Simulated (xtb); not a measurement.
**GFN2-xTB run of BBr3Cl− (SMILES Cl[B-](Br)(Br)Br)**

Aim: the vertical ionisation energy of BBr3Cl− at GFN2-xTB, from 2 runs. 

The results are computed with xtb 6.7.1.

2 further runs of the same task are left out: 2 set aside as unsound or not needed.

## Step 1: The molecule

BBr3Cl− has 5 atoms, charge -1, and is taken as a singlet. As SMILES, `Cl[B-](Br)(Br)Br`. The coordinates come from a GFN2-xTB relaxation.

Bond lengths: Cl1–B2 1.903 Å, B2–Br3 2.010 Å, B2–Br4 2.011 Å, B2–Br5 2.010 Å. Angles: Cl1–B2–Br3 109.5°, Cl1–B2–Br4 109.7°, Cl1–B2–Br5 109.6°, Br3–B2–Br4 109.2°, Br3–B2–Br5 109.4°, Br4–B2–Br5 109.4°.

## Step 2: Energy and gradient at GFN2-xTB

The input, coord:

```
$coord
     -2.014561432419      0.321064468574      3.017212319622  cl
     -0.026550652051      0.006368377040      0.037605549880  b
      2.989565626419     -2.188983153722      0.749711045423  br
     -2.099958155990     -1.578563820945     -2.724531537440  br
      1.151523511302      3.440114129052     -1.079978480224  br
$end
```

The run is started by

```bash
$ xtb coord --grad --chrg -1 -P 1 | tee coord.out
```

What it wrote:

```text
* xtb version 6.7.1
[...]
          :  # basis functions                  44          :
[...]
          :  # electrons                        32          :
[...]
          :  Hamiltonian                  GFN2-xTB          :
[...]
          :  net charge                         -1          :
          :  unpaired electrons                  0          :
[...]
   *** convergence criteria satisfied after 16 iterations ***
[...]
         ::                     SUMMARY                     ::
         :::::::::::::::::::::::::::::::::::::::::::::::::::::
         :: total energy             -18.456569908159 Eh    ::
         :: gradient norm              0.000982990282 Eh/a0 ::
         :: HOMO-LUMO gap              7.655829557339 eV    ::
         ::.................................................::
         :: SCC energy               -18.467639002572 Eh    ::
         :: -> isotropic ES            0.151687410622 Eh    ::
         :: -> anisotropic ES         -0.016539093862 Eh    ::
         :: -> anisotropic XC         -0.040358797123 Eh    ::
         :: -> dispersion             -0.006896482647 Eh    ::
         :: repulsion energy           0.011069094414 Eh    ::
         :: add. restraining           0.000000000000 Eh    ::
         :: total charge              -1.000000000000 e     ::
         :::::::::::::::::::::::::::::::::::::::::::::::::::::
[...]
        16        2.0000           -0.2718184              -7.3966 (HOMO)
        17                          0.0095281               0.2593 (LUMO)
[...]
     #   Z          covCN         q      C6AA      α(0)
     1  17 cl       1.064    -0.460   114.331    16.359
     2   5 b        3.329     0.514    14.356     6.318
     3  35 br       1.326    -0.351   195.012    22.516
     4  35 br       1.321    -0.352   195.024    22.517
     5  35 br       1.320    -0.351   195.013    22.516
[...]
     #   Z sym  total        # sym  WBO       # sym  WBO       # sym  WBO
 ---------------------------------------------------------------------------
     1  17 cl   0.843 --     2 b    0.788
     2   5 b    3.379 --     5 br   0.864     3 br   0.864     4 br   0.864
                             1 cl   0.788
     3  35 br   0.919 --     2 b    0.864
     4  35 br   0.918 --     2 b    0.864
     5  35 br   0.919 --     2 b    0.864
 ---------------------------------------------------------------------------
[...]
molecular dipole:
                 x           y           z       tot (Debye)
 q only:        0.196      -0.029      -0.294
   full:       -0.746       0.124       1.109       3.413
molecular quadrupole (traceless):
[...]
          | TOTAL ENERGY              -18.456569908159 Eh   |
          | GRADIENT NORM               0.000982990282 Eh/α |
          | HOMO-LUMO GAP               7.655829557339 eV   |
           -------------------------------------------------
[...]
```

Standard error:

```text
normal termination of xtb
```

Wall time 0.033 s (1 thread of Intel Xeon 6975P-C (Granite Rapids), shared host).

## Step 3: Doublet neutral BBr3Cl

The input, input.xyz:

```xyz
5

Cl    -1.06606000     0.16990000     1.59664000
B     -0.01405000     0.00337000     0.01990000
Br     1.58201000    -1.15836000     0.39673000
Br    -1.11125000    -0.83534000    -1.44176000
Br     0.60936000     1.82043000    -0.57150000
```

The run is started by

```bash
$ xtb input.xyz --gfn 2 -u 1 --grad --json --parallel 1 | tee out.txt
```

What it wrote:

```text
* xtb version 6.7.1
[...]
          :  # basis functions                  44          :
[...]
          :  # electrons                        31          :
[...]
          :  Hamiltonian                  GFN2-xTB          :
[...]
          :  net charge                          0          :
          :  unpaired electrons                  1          :
[...]
   *** convergence criteria satisfied after 30 iterations ***
[...]
         ::                     SUMMARY                     ::
         :::::::::::::::::::::::::::::::::::::::::::::::::::::
         :: total energy             -18.088045394104 Eh    ::
         :: gradient norm              0.010270071907 Eh/a0 ::
         :: HOMO-LUMO gap              7.675852595451 eV    ::
         ::.................................................::
         :: SCC energy               -18.099114488518 Eh    ::
         :: -> isotropic ES            0.044645018611 Eh    ::
         :: -> anisotropic ES          0.000216903256 Eh    ::
         :: -> anisotropic XC         -0.024543993779 Eh    ::
         :: -> dispersion             -0.006628437673 Eh    ::
         :: repulsion energy           0.011069094414 Eh    ::
         :: add. restraining           0.000000000000 Eh    ::
         :: total charge               0.000000000001 e     ::
         :::::::::::::::::::::::::::::::::::::::::::::::::::::
[...]
        16        1.6749           -0.4671212             -12.7110 (HOMO)
        17                         -0.1850388              -5.0352 (LUMO)
[...]
     #   Z          covCN         q      C6AA      α(0)
     1  17 Cl       1.064    -0.213   105.901    15.744
     2   5 B        3.329     0.447    15.085     6.476
     3  35 Br       1.326    -0.077   187.171    22.059
     4  35 Br       1.321    -0.078   187.185    22.060
     5  35 Br       1.320    -0.078   187.186    22.060
[...]
     #   Z sym  total        # sym  WBO       # sym  WBO       # sym  WBO
 ---------------------------------------------------------------------------
     1  17 Cl   0.953 --     2 B    0.848
     2   5 B    3.443 --     5 Br   0.865     3 Br   0.865     4 Br   0.865
                             1 Cl   0.848
     3  35 Br   0.982 --     2 B    0.865
     4  35 Br   0.982 --     2 B    0.865
     5  35 Br   0.982 --     2 B    0.865
 ---------------------------------------------------------------------------
[...]
molecular dipole:
                 x           y           z       tot (Debye)
 q only:        0.260      -0.041      -0.388
   full:       -0.525       0.084       0.781       2.402
molecular quadrupole (traceless):
[...]
          | TOTAL ENERGY              -18.088045394104 Eh   |
          | GRADIENT NORM               0.010270071907 Eh/α |
          | HOMO-LUMO GAP               7.675852595451 eV   |
           -------------------------------------------------
[...]
```

Standard error:

```text
normal termination of xtb
```

It took 0.034 s on 1 thread of Intel Xeon 6975P-C (Granite Rapids), shared host.

## Step 4: Results

At GFN2-xTB:

```
                                              quantity          value
                         singlet BBr3Cl−: total energy   -18.45657 Eh
                          singlet BBr3Cl−: HOMO energy       -7.40 eV
                          singlet BBr3Cl−: LUMO energy        0.26 eV
                        singlet BBr3Cl−: HOMO–LUMO gap        7.66 eV
                    singlet BBr3Cl−: dispersion energy  -18.11 kJ/mol
             singlet BBr3Cl−: largest force on an atom     0.032 eV/Å
       singlet BBr3Cl−: mean polarisability (D4 model)     90.2 bohr³
                  doublet neutral BBr3Cl: total energy   -18.08805 Eh
                 doublet neutral BBr3Cl: dipole moment         2.40 D
   doublet neutral BBr3Cl: HOMO energy (partly filled)      -12.71 eV
                   doublet neutral BBr3Cl: LUMO energy       -5.04 eV
             doublet neutral BBr3Cl: dispersion energy  -17.40 kJ/mol
      doublet neutral BBr3Cl: largest force on an atom     0.370 eV/Å
doublet neutral BBr3Cl: mean polarisability (D4 model)     88.4 bohr³
   vertical detachment energy (to the doublet neutral)      10.028 eV
```

The vertical ionisation energy comes to 10.03 eV (231 kcal/mol). No empirical shift is applied, and without it xTB methods put this difference several eV too high.
